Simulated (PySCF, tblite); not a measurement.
# C2H2FP: metal-cation adducts

What do calculations give for the metal-cation adducts of C2H2FP (`FC1=CP1`)?

Programs: tblite 0.8.0 and PySCF 2.14.0, with routines of our own; each step states its level. All values are computed. Atoms count from 0.

2 further runs of the same task are left out: 2 that didn't finish.

### Step 1. The system as given

6 atoms, charge 0, multiplicity 1; geometry from: start built from the parent or by distance geometry.

### Step 2. Geometry optimisation with GFN2-xTB

The job: settings as JSON, then the geometry in Å.

```
{"job": {"kind": "relax", "xc": "GFN2-xTB", "basis": "xTB"}, "charge": 0, "multiplicity": 1}
F     -1.785500    -1.214600    -0.158000
C     -0.729500    -0.374600     0.036200
C     -0.162200     0.834700     0.045900
P      1.038100    -0.388800     0.586700
H     -0.398800     1.892900    -0.170700
H      2.044200    -0.745600    -0.383400
```

On the command line:

```sh
OMP_NUM_THREADS=1 python redox_run.py task.json out
```

This one command runs all jobs of the session in turn.

Standard output:

```text
step      E/eV     max force
  0    -338.09776    2.237
  1    -338.27651    1.245
  2    -338.40796    1.850
  3    -338.45586    1.251
  4    -338.50351    1.127
  5    -338.56758    0.708
  6    -338.58292    0.541
  7    -338.59821    0.184
  8    -338.60021    0.160
  9    -338.60440    0.225
 10    -338.60719    0.229
 11    -338.61016    0.159
 12    -338.61160    0.106
 13    -338.61224    0.054
 14    -338.61244    0.051
 15    -338.61260    0.053
 16    -338.61274    0.040
 17    -338.61280    0.016
 18    -338.61281    0.011
 19    -338.61282    0.010
 20    -338.61283    0.011
 21    -338.61284    0.010
```

Step by step:

```tsv
step	energy from step 0 (eV)	largest force (eV/Å)
0	0.0000	2.2370
1	-0.1787	1.2445
2	-0.3102	1.8501
3	-0.3581	1.2510
4	-0.4058	1.1267
5	-0.4698	0.7082
6	-0.4852	0.5407
7	-0.5005	0.1840
8	-0.5025	0.1602
9	-0.5066	0.2253
10	-0.5094	0.2289
11	-0.5124	0.1590
12	-0.5138	0.1060
13	-0.5145	0.0543
14	-0.5147	0.0507
15	-0.5148	0.0534
16	-0.5150	0.0397
17	-0.5150	0.0161
18	-0.5151	0.0108
19	-0.5151	0.0105
20	-0.5151	0.0114
21	-0.5151	0.0103
```

Close pairs (by a distance rule), those that changed most:

```tsv
bond	before (Å)	after (Å)	change (Å)
C2–P3	1.797	1.862	+0.065
F0–C1	1.363	1.317	-0.046
C2–H4	1.106	1.066	-0.040
C1–C2	1.336	1.304	-0.031
C1–P3	1.851	1.826	-0.025
P3–H5	1.442	1.422	-0.020
```

The final coordinates are the input of the step that follows.

### Step 3. Harmonic vibrations with GFN2-xTB

The job: settings as JSON, then the geometry in Å.

```
{"job": {"kind": "ir", "xc": "GFN2-xTB", "basis": "xTB"}, "charge": 0, "multiplicity": 1}
F     -1.676111    -1.148019    -0.214101
C     -0.617901    -0.410298     0.053361
C     -0.164211     0.812558     0.031617
P      1.073393    -0.384085     0.741078
H     -0.381218     1.831001    -0.197529
H      1.772294    -0.697176    -0.457576
```

Standard output:

```text
mode    cm-1     km/mol
  1     309.4     16.81
  2     344.0      3.05
  3     600.2     15.24
  4     631.5     21.59
  5     704.8     15.89
  6     722.7     16.17
  7     882.3     11.68
  8     932.9     18.14
  9    1069.5    197.63
 10    1804.9    156.45
 11    2092.9    237.54
 12    3172.3      2.70
ZPE 79.357  H(298)-E 93.026  G(298)-E 8.335 kJ/mol  S 284.06 J/(mol K)
```

Which atoms move in the most intense modes:

```tsv
cm⁻¹	km/mol	atoms
309	16.8	F0 37 %, P3 25 %, C1 20 %, C2 14 %
632	21.6	H4 48 %, C2 24 %, H5 16 %
705	15.9	H5 48 %, H4 26 %, P3 14 %
723	16.2	P3 34 %, C2 19 %, H5 14 %, C1 14 %
933	18.1	H5 84 %
1070	197.6	C1 44 %, F0 28 %, C2 23 %
1805	156.4	C1 62 %, C2 31 %
2093	237.5	H5 96 %
```

### Step 4. Relaxing the molecule at B3LYP/6-31G*

Settings changed since step 3:

```diff
@@ -1,2 +1,2 @@
-{"job": {"kind": "ir", "xc": "GFN2-xTB", "basis": "xTB"}, "charge": 0, "multiplicity": 1}
+{"job": {"xc": "B3LYP", "basis": "6-31G*", "grid": 1, "kind": "geom"}, "charge": 0, "multiplicity": 1}
 F     -1.676111    -1.148019    -0.214101
```

Standard output:

```text
step   0  E = -518.49500418  max force = 0.017415
step   1  E = -518.48525288  max force = 0.029169
step   2  E = -518.48835019  max force = 0.028122
step   3  E = -518.49387117  max force = 0.012603
step   4  E = -518.49571660  max force = 0.005591
step   5  E = -518.49595763  max force = 0.001657
step   6  E = -518.49599440  max force = 0.000718
step   7  E = -518.49599834  max force = 0.000234
optimisation converged
```

It took 33 s on 1 thread of AMD EPYC, shared host.

Relaxation path: (the energy doesn't fall at every step)

```tsv
step	energy from step 0 (eV)	largest force component (eV/Å)
0	0.0000	0.8955
1	0.2653	1.4999
2	0.1811	1.4461
3	0.0308	0.6481
4	-0.0194	0.2875
5	-0.0259	0.0852
6	-0.0269	0.0369
7	-0.0271	0.0120
```

Distances of close pairs at the start and the end, largest changes first:

```tsv
bond	before (Å)	after (Å)	change (Å)
C2–P3	1.862	1.888	+0.026
P3–H5	1.422	1.445	+0.023
C2–H4	1.066	1.079	+0.013
C1–C2	1.304	1.294	-0.010
C1–P3	1.826	1.819	-0.007
F0–C1	1.317	1.323	+0.005
```

The next job starts from the end point, and lists it.

```tsv
at the end point	value
point group (found at 0.08 Å tolerance)	C1
rotational constants (GHz, main isotopes)	16.151, 4.434, 3.574
dipole moment (D)	1.18
```

### Step 5. Harmonic vibrations (C₂H₂FP): B3LYP/6-31G*

The job: settings as JSON, then the geometry in Å.

```
{"job": {"xc": "B3LYP", "basis": "6-31G*", "grid": 2, "kind": "hessian"}, "charge": 0, "multiplicity": 1}
F     -1.003557    -0.466128     1.713979
C     -0.307924    -0.049436     0.668950
C     -0.409952     0.590832    -0.450948
P      1.353792     0.039489    -0.066309
H     -1.026491     1.121364    -1.160281
H      1.400327    -1.232975    -0.750164
```

Standard output:

```text
coarse grid: 6128 points
cycle   1  E = -518.4909699508  dE =  5.911e-01  |g| = 4.429e-01  |ddm| = 2.651e+00
cycle   2  E = -518.4534327037  dE =  3.754e-02  |g| = 6.289e-01  |ddm| = 7.755e-01
cycle   3  E = -518.5254893798  dE = -7.206e-02  |g| = 8.030e-02  |ddm| = 5.004e-01
cycle   4  E = -518.5268855154  dE = -1.396e-03  |g| = 4.083e-02  |ddm| = 1.156e-01
cycle   5  E = -518.5272679558  dE = -3.824e-04  |g| = 9.172e-03  |ddm| = 4.203e-02
cycle   6  E = -518.5272868124  dE = -1.886e-05  |g| = 2.473e-03  |ddm| = 1.239e-02
cycle   7  E = -518.5272884173  dE = -1.605e-06  |g| = 9.368e-04  |ddm| = 4.263e-03
final grid: 56696 points
cycle   8  E = -518.4960395673  dE = -3.040e-06  |g| = 5.426e-03  |ddm| = 1.046e-02
cycle   9  E = -518.4960275605  dE =  1.201e-05  |g| = 9.214e-03  |ddm| = 1.289e-02
cycle  10  E = -518.4960458355  dE = -1.827e-05  |g| = 5.993e-04  |ddm| = 8.696e-03
cycle  11  E = -518.4960459279  dE = -9.240e-08  |g| = 1.620e-04  |ddm| = 6.891e-04
cycle  12  E = -518.4960459344  dE = -6.492e-09  |g| = 2.206e-05  |ddm| = 1.633e-04
cycle  13  E = -518.4960459345  dE = -9.095e-11  |g| = 9.075e-06  |ddm| = 2.795e-05
converged SCF energy = -518.4960459345

mode    cm-1
  1     334.4
  2     352.3
  3     615.6
  4     689.7
  5     728.3
  6     751.9
  7     941.2
  8     981.7
  9    1129.7
 10    1843.5
 11    2246.9
 12    3308.6
ZPE 83.283  H(298)-E 96.639  G(298)-E 12.416 kJ/mol  S 282.49 J/(mol K)
```

Run time: 62 s. Hardware: 1 thread of AMD EPYC, shared host; peak memory 0.94 GiB.

Zero-point energy 83.28 kJ/mol (xTB gave 79.36).

### Step 6. Single point (C₂H₂FP): wB97X-D3(BJ)/def2-TZVP

Geometry: B3LYP/6-31G*.

Settings changed since step 5:

```diff
@@ -1,2 +1,2 @@
-{"job": {"xc": "B3LYP", "basis": "6-31G*", "grid": 2, "kind": "hessian"}, "charge": 0, "multiplicity": 1}
+{"job": {"kind": "sp", "xc": "wB97X", "basis": "def2-TZVP", "d3": "d3bj", "grid": 2}, "charge": 0, "multiplicity": 1}
 F     -1.003557    -0.466128     1.713979
```

Standard output:

```text
coarse grid: 6128 points
cycle   1  E = -518.6033738329  dE =  6.615e-01  |g| = 4.661e-01  |ddm| = 2.197e+00
cycle   2  E = -518.6141633107  dE = -1.079e-02  |g| = 4.681e-01  |ddm| = 5.378e-01
cycle   3  E = -518.6479171920  dE = -3.375e-02  |g| = 4.999e-02  |ddm| = 2.424e-01
cycle   4  E = -518.6484985571  dE = -5.814e-04  |g| = 1.305e-02  |ddm| = 6.083e-02
cycle   5  E = -518.6485619016  dE = -6.334e-05  |g| = 6.728e-03  |ddm| = 2.586e-02
cycle   6  E = -518.6485734752  dE = -1.157e-05  |g| = 1.557e-03  |ddm| = 8.281e-03
cycle   7  E = -518.6485748818  dE = -1.407e-06  |g| = 8.663e-04  |ddm| = 3.189e-03
final grid: 56696 points
cycle   8  E = -518.6482351175  dE = -2.852e-05  |g| = 4.797e-03  |ddm| = 2.037e-02
cycle   9  E = -518.6482347243  dE =  3.932e-07  |g| = 5.131e-03  |ddm| = 6.164e-03
cycle  10  E = -518.6482383516  dE = -3.627e-06  |g| = 3.222e-04  |ddm| = 3.178e-03
cycle  11  E = -518.6482383700  dE = -1.835e-08  |g| = 1.709e-04  |ddm| = 3.878e-04
cycle  12  E = -518.6482383783  dE = -8.313e-09  |g| = 2.498e-05  |ddm| = 1.502e-04
converged SCF energy = -518.6482383783
```

Run time: 7.3 s. Hardware: 1 thread of AMD EPYC, shared host; peak memory 0.56 GiB.

### Step 7. Geometry optimisation with GFN2-xTB

This step treats C₂H₂AgFP+, `FC1=CP1.[Ag+]`.

The job: settings as JSON, then the geometry in Å.

```
{"job": {"kind": "relax", "xc": "GFN2-xTB", "basis": "xTB"}, "charge": 1, "multiplicity": 1}
F     -0.987300    -0.472200     1.708700
C     -0.318700    -0.040800     0.645900
C     -0.392500     0.583200    -0.447800
P      1.351300     0.054100    -0.086900
H     -1.029700     1.117500    -1.148900
H      1.389300    -1.234700    -0.758900
Ag     0.221800     1.742200     1.988400
```

Standard output:

```text
step      E/eV     max force
  0    -432.19227    4.586
  1    -432.17344    4.742
  2    -432.34964    0.867
  3    -432.36539    0.407
  4    -432.37882    0.504
  5    -432.39797    0.565
  6    -432.42254    0.674
  7    -432.45614    0.708
  8    -432.48976    0.514
  9    -432.51168    0.323
 10    -432.51848    0.253
 11    -432.52549    0.305
 12    -432.53184    0.255
 13    -432.53665    0.221
 14    -432.54018    0.256
 15    -432.54402    0.268
 16    -432.54991    0.369
 17    -432.56070    0.598
 18    -432.58006    0.862
 19    -432.61661    1.303
 20    -432.65339    1.803
 21    -432.69987    2.158
 22    -432.75254    2.266
 23    -432.82038    1.958
 24    -432.94287    1.024
 25    -432.99978    0.893
 26    -433.03913    0.602
 27    -433.05574    0.585
 28    -433.07354    0.392
 29    -433.08507    0.832
 30    -433.09769    0.420
 31    -433.10745    0.209
 32    -433.11214    0.308
 33    -433.11564    0.298
 34    -433.12189    0.219
 35    -433.12903    0.284
 36    -433.13671    0.357
 37    -433.14402    0.406
 38    -433.15207    0.317
 39    -433.15932    0.291
 40    -433.16440    0.311
 41    -433.16892    0.275
 42    -433.17465    0.249
 43    -433.18187    0.268
 44    -433.19061    0.362
 45    -433.19790    0.355
 46    -433.20175    0.202
 47    -433.20297    0.085
 48    -433.20348    0.075
 49    -433.20407    0.104
 50    -433.20454    0.115
 51    -433.20474    0.039
 52    -433.20479    0.021
 53    -433.20482    0.018
 54    -433.20485    0.026
 55    -433.20489    0.029
 56    -433.20492    0.017
 57    -433.20493    0.011
 58    -433.20494    0.008
```

Relaxation path: (not every step is listed) (the energy doesn't fall at every step)

```tsv
step	energy from step 0 (eV)	largest force (eV/Å)
0	0.0000	4.5861
1	0.0188	4.7422
2	-0.1574	0.8672
3	-0.1731	0.4073
4	-0.1866	0.5041
5	-0.2057	0.5654
6	-0.2303	0.6743
7	-0.2639	0.7083
8	-0.2975	0.5144
12	-0.3396	0.2551
16	-0.3576	0.3694
20	-0.4611	1.8030
24	-0.7506	1.0240
28	-0.8813	0.3921
32	-0.9199	0.3078
36	-0.9444	0.3574
40	-0.9721	0.3115
44	-0.9983	0.3624
48	-1.0112	0.0748
52	-1.0125	0.0212
53	-1.0125	0.0184
54	-1.0126	0.0257
55	-1.0126	0.0288
56	-1.0127	0.0169
57	-1.0127	0.0114
58	-1.0127	0.0084
```

Close pairs (by a distance rule), those that changed most:

```tsv
bond	before (Å)	after (Å)	change (Å)
C1–Ag6	2.296	3.833	+1.537
P3–Ag6	2.904	2.466	-0.438
P3–H5	1.454	1.400	-0.054
C1–C2	1.261	1.312	+0.050
F0–C1	1.328	1.290	-0.038
C2–P3	1.858	1.840	-0.018
C2–H4	1.088	1.071	-0.017
C1–P3	1.826	1.825	-0.001
```

The next job starts from the end point, and lists it.

### Step 8. Harmonic vibrations with GFN2-xTB

The job: settings as JSON, then the geometry in Å.

```
{"job": {"kind": "ir", "xc": "GFN2-xTB", "basis": "xTB"}, "charge": 1, "multiplicity": 1}
F     -1.417591    -1.149584     1.326372
C     -0.732499    -0.360500     0.570447
C     -0.738562     0.438265    -0.469829
P      0.911395     0.398920     0.342995
H     -1.325459     0.843379    -1.268774
H      1.629972    -0.569236    -0.368576
Ag     1.907009     2.148096     1.767868
```

Standard output:

```text
mode    cm-1     km/mol
  1      60.3      1.67
  2     111.4      2.29
  3     206.4      0.60
  4     319.3     13.66
  5     358.9      3.27
  6     585.3     11.11
  7     613.1      6.14
  8     677.0     43.21
  9     720.1     10.29
 10     862.2     47.10
 11     900.3     23.95
 12    1080.4    214.08
 13    1820.3    240.97
 14    2202.5     14.37
 15    3132.2     78.48
ZPE 81.644  H(298)-E 100.797  G(298)-E -2.893 kJ/mol  S 347.78 J/(mol K)
```

The strongest bands and the atoms that carry them (share of the mass-weighted mode):

```tsv
cm⁻¹	km/mol	atoms
319	13.7	F0 34 %, P3 27 %, C1 21 %, C2 13 %
677	43.2	H4 72 %, H5 13 %, C2 11 %
862	47.1	H5 82 %
900	23.9	H4 64 %, C2 23 %, H5 10 %
1080	214.1	F0 33 %, C1 32 %, C2 31 %
1820	241.0	C1 65 %, C2 27 %
2202	14.4	H5 97 %
3132	78.5	H4 91 %
```

### Step 9. Optimising the geometry with GFN2-xTB

This step treats C2H2AgFP+, `FC1=CP1.[Ag+]`.

The job: settings as JSON, then the geometry in Å.

```
{"job": {"kind": "relax", "xc": "GFN2-xTB", "basis": "xTB"}, "charge": 1, "multiplicity": 1}
F     -0.987300    -0.472200     1.708700
C     -0.318700    -0.040800     0.645900
C     -0.392500     0.583200    -0.447800
P      1.351300     0.054100    -0.086900
H     -1.029700     1.117500    -1.148900
H      1.389300    -1.234700    -0.758900
Ag    -1.858700    -1.144700     3.519100
```

Standard output:

```text
step      E/eV     max force
  0    -431.87765    3.800
  1    -431.94919    3.286
  2    -432.05033    0.833
  3    -432.07866    0.692
  4    -432.11044    0.488
  5    -432.12166    0.409
  6    -432.13037    0.234
  7    -432.13379    0.144
  8    -432.13492    0.109
  9    -432.13564    0.097
 10    -432.13634    0.085
 11    -432.13702    0.094
 12    -432.13763    0.074
 13    -432.13806    0.061
 14    -432.13831    0.046
 15    -432.13846    0.039
 16    -432.13858    0.035
 17    -432.13870    0.038
 18    -432.13882    0.039
 19    -432.13889    0.028
 20    -432.13892    0.013
 21    -432.13894    0.014
 22    -432.13896    0.020
 23    -432.13901    0.041
 24    -432.13914    0.069
 25    -432.13939    0.099
 26    -432.13979    0.113
 27    -432.14023    0.086
 28    -432.14056    0.048
 29    -432.14075    0.045
 30    -432.14096    0.067
 31    -432.14133    0.091
 32    -432.14165    0.076
 33    -432.14183    0.038
 34    -432.14193    0.034
 35    -432.14203    0.044
 36    -432.14218    0.051
 37    -432.14234    0.047
 38    -432.14244    0.022
 39    -432.14245    0.006
```

Step by step: (not every step is listed)

```tsv
step	energy from step 0 (eV)	largest force (eV/Å)
0	0.0000	3.7996
1	-0.0715	3.2861
2	-0.1727	0.8335
3	-0.2010	0.6920
4	-0.2328	0.4876
5	-0.2440	0.4087
6	-0.2527	0.2339
7	-0.2561	0.1444
8	-0.2573	0.1090
10	-0.2587	0.0851
12	-0.2600	0.0742
14	-0.2607	0.0459
16	-0.2609	0.0346
18	-0.2612	0.0391
20	-0.2613	0.0128
22	-0.2613	0.0202
24	-0.2615	0.0686
26	-0.2621	0.1131
28	-0.2629	0.0482
30	-0.2633	0.0675
32	-0.2640	0.0763
34	-0.2643	0.0344
35	-0.2644	0.0437
36	-0.2645	0.0506
37	-0.2647	0.0474
38	-0.2648	0.0221
39	-0.2648	0.0058
```

Close pairs (by a distance rule), those that changed most:

```tsv
bond	before (Å)	after (Å)	change (Å)
F0–Ag6	2.119	2.256	+0.138
F0–C1	1.328	1.409	+0.081
C1–C2	1.261	1.299	+0.037
C2–P3	1.858	1.894	+0.037
P3–H5	1.454	1.419	-0.035
C2–H4	1.088	1.068	-0.020
C1–P3	1.826	1.830	+0.004
```

The next job starts from the end point, and lists it.

### Step 10. Infrared spectrum with GFN2-xTB

The job: settings as JSON, then the geometry in Å.

```
{"job": {"kind": "ir", "xc": "GFN2-xTB", "basis": "xTB"}, "charge": 1, "multiplicity": 1}
F     -0.961313    -0.595644     1.722920
C     -0.194166    -0.126409     0.638128
C     -0.377167     0.564612    -0.446021
P      1.434550     0.086341    -0.167973
H     -1.089727     1.084323    -1.047924
H      1.420152    -1.126785    -0.903744
Ag    -2.078554    -1.024058     3.635771
```

Standard output:

```text
mode    cm-1     km/mol
  1      25.8      2.97
  2      37.4      5.98
  3     153.3      2.71
  4     281.1     26.23
  5     311.3      1.29
  6     567.1     47.62
  7     631.8    200.55
  8     664.4      0.94
  9     735.9     30.91
 10     876.1     21.00
 11     917.0    101.78
 12     942.0    103.05
 13    1731.6     86.76
 14    2149.1    130.99
 15    3168.2     14.12
ZPE 78.906  H(298)-E 99.175  G(298)-E -7.740 kJ/mol  S 358.60 J/(mol K)
```

The strongest bands and the atoms that carry them (share of the mass-weighted mode):

```tsv
cm⁻¹	km/mol	atoms
281	26.2	F0 36 %, C1 23 %, P3 19 %, C2 18 %
567	47.6	F0 42 %, C2 25 %, C1 14 %, H4 14 %
632	200.6	P3 33 %, C2 31 %, F0 17 %, C1 10 %
736	30.9	H4 75 %, C2 14 %
917	101.8	H4 31 %, H5 28 %, C1 25 %
942	103.0	H5 56 %, C1 32 %
1732	86.8	C1 53 %, C2 42 %
2149	131.0	H5 97 %
```

### Step 11. Optimising the geometry with GFN2-xTB

This step treats C₂H₂FKP+, `FC1=CP1.[K+]`.

The job: settings as JSON, then the geometry in Å.

```
{"job": {"kind": "relax", "xc": "GFN2-xTB", "basis": "xTB"}, "charge": 1, "multiplicity": 1}
F     -0.987300    -0.472200     1.708700
C     -0.318700    -0.040800     0.645900
C     -0.392500     0.583200    -0.447800
P      1.351300     0.054100    -0.086900
H     -1.029700     1.117500    -1.148900
H      1.389300    -1.234700    -0.758900
K     -2.104300    -1.341300     4.040500
```

Standard output:

```text
step      E/eV     max force
  0    -334.06199    3.676
  1    -334.05088    3.904
  2    -334.15612    0.512
  3    -334.16113    0.203
  4    -334.16476    0.238
  5    -334.16741    0.229
  6    -334.17014    0.210
  7    -334.17250    0.151
  8    -334.17386    0.111
  9    -334.17480    0.111
 10    -334.17606    0.132
 11    -334.17841    0.228
 12    -334.18272    0.329
 13    -334.18895    0.452
 14    -334.19463    0.387
 15    -334.19994    0.169
 16    -334.20346    0.236
 17    -334.20655    0.235
 18    -334.21095    0.218
 19    -334.21527    0.217
 20    -334.21942    0.208
 21    -334.22189    0.174
 22    -334.22282    0.123
 23    -334.22347    0.077
 24    -334.22392    0.077
 25    -334.22463    0.081
 26    -334.22513    0.077
 27    -334.22541    0.045
 28    -334.22555    0.040
 29    -334.22569    0.041
 30    -334.22586    0.052
 31    -334.22604    0.049
 32    -334.22617    0.031
 33    -334.22625    0.029
 34    -334.22637    0.049
 35    -334.22661    0.084
 36    -334.22712    0.128
 37    -334.22810    0.166
 38    -334.22982    0.188
 39    -334.23311    0.244
 40    -334.23796    0.501
 41    -334.25525    0.500
 42    -334.27640    0.688
 43    -334.30750    0.859
 44    -334.34017    0.943
 45    -334.35871    0.882
 46    -334.34109    1.066
 47    -334.38185    0.431
 48    -334.39057    0.280
 49    -334.39939    0.185
 50    -334.40134    0.155
 51    -334.40261    0.147
 52    -334.40371    0.081
 53    -334.40475    0.148
 54    -334.40725    0.312
 55    -334.40975    1.104
 56    -334.41654    0.595
 57    -334.42479    0.642
 58    -334.43649    0.878
 59    -334.45392    0.332
 60    -334.46628    0.164
 61    -334.46965    0.214
 62    -334.47276    0.204
 63    -334.47901    0.219
 64    -334.48617    0.278
 65    -334.49250    0.310
 66    -334.49731    0.253
 67    -334.50011    0.178
 68    -334.50088    0.106
 69    -334.50099    0.119
 70    -334.50155    0.071
 71    -334.50165    0.032
 72    -334.50171    0.016
 73    -334.50175    0.013
 74    -334.50177    0.011
 75    -334.50178    0.010
```

The steps of the relaxation: (not every step is listed) (the energy doesn't fall at every step)

```tsv
step	energy from step 0 (eV)	largest force (eV/Å)
0	0.0000	3.6758
1	0.0111	3.9040
2	-0.0941	0.5123
3	-0.0991	0.2026
4	-0.1028	0.2384
5	-0.1054	0.2288
6	-0.1082	0.2102
7	-0.1105	0.1507
8	-0.1119	0.1111
14	-0.1326	0.3870
20	-0.1574	0.2083
26	-0.1631	0.0775
32	-0.1642	0.0313
38	-0.1678	0.1877
44	-0.2782	0.9427
50	-0.3394	0.1554
56	-0.3546	0.5949
62	-0.4108	0.2044
68	-0.4389	0.1065
70	-0.4396	0.0713
71	-0.4397	0.0315
72	-0.4397	0.0158
73	-0.4398	0.0134
74	-0.4398	0.0114
75	-0.4398	0.0096
```

Close pairs (by a distance rule), those that changed most:

```tsv
bond	before (Å)	after (Å)	change (Å)
P3–K6	5.561	3.130	-2.431
F0–K6	2.728	4.355	+1.627
P3–H5	1.454	1.405	-0.049
C1–C2	1.261	1.306	+0.045
F0–C1	1.328	1.305	-0.022
C2–H4	1.088	1.069	-0.018
C1–P3	1.826	1.816	-0.010
C2–P3	1.858	1.848	-0.010
```

The final coordinates are the input of the step that follows.

### Step 12. Harmonic vibrations with GFN2-xTB

The job: settings as JSON, then the geometry in Å.

```
{"job": {"kind": "ir", "xc": "GFN2-xTB", "basis": "xTB"}, "charge": 1, "multiplicity": 1}
F     -2.091482    -1.186406     0.171819
C     -1.013930    -0.451027     0.128682
C     -0.459127     0.647465    -0.308273
P      0.618636    -0.246080     0.897890
H     -0.541374     1.521367    -0.918891
H      1.399333    -1.032897     0.035269
K     -0.003929    -0.586566     3.946117
```

Standard output:

```text
mode    cm-1     km/mol
  1      31.3      7.16
  2      74.7      6.66
  3     115.8      6.75
  4     305.6     16.78
  5     334.5      4.20
  6     608.2      6.23
  7     617.9     28.01
  8     686.6     12.42
  9     728.6     14.22
 10     868.8     13.61
 11     908.5     43.39
 12    1059.9    187.52
 13    1818.4    161.49
 14    2200.6     68.84
 15    3141.2     46.18
ZPE 80.752  H(298)-E 100.711  G(298)-E -3.182 kJ/mol  S 348.46 J/(mol K)
```

Which atoms move in the most intense modes:

```tsv
cm⁻¹	km/mol	atoms
306	16.8	F0 37 %, P3 27 %, C1 20 %, C2 13 %
618	28.0	H4 40 %, H5 29 %, C2 23 %
729	14.2	P3 44 %, C2 25 %, C1 20 %
908	43.4	H5 83 %
1060	187.5	C1 37 %, F0 31 %, C2 27 %
1818	161.5	C1 63 %, C2 29 %
2201	68.8	H5 97 %
3141	46.2	H4 90 %
```

(Continued in part 2 of 3.)
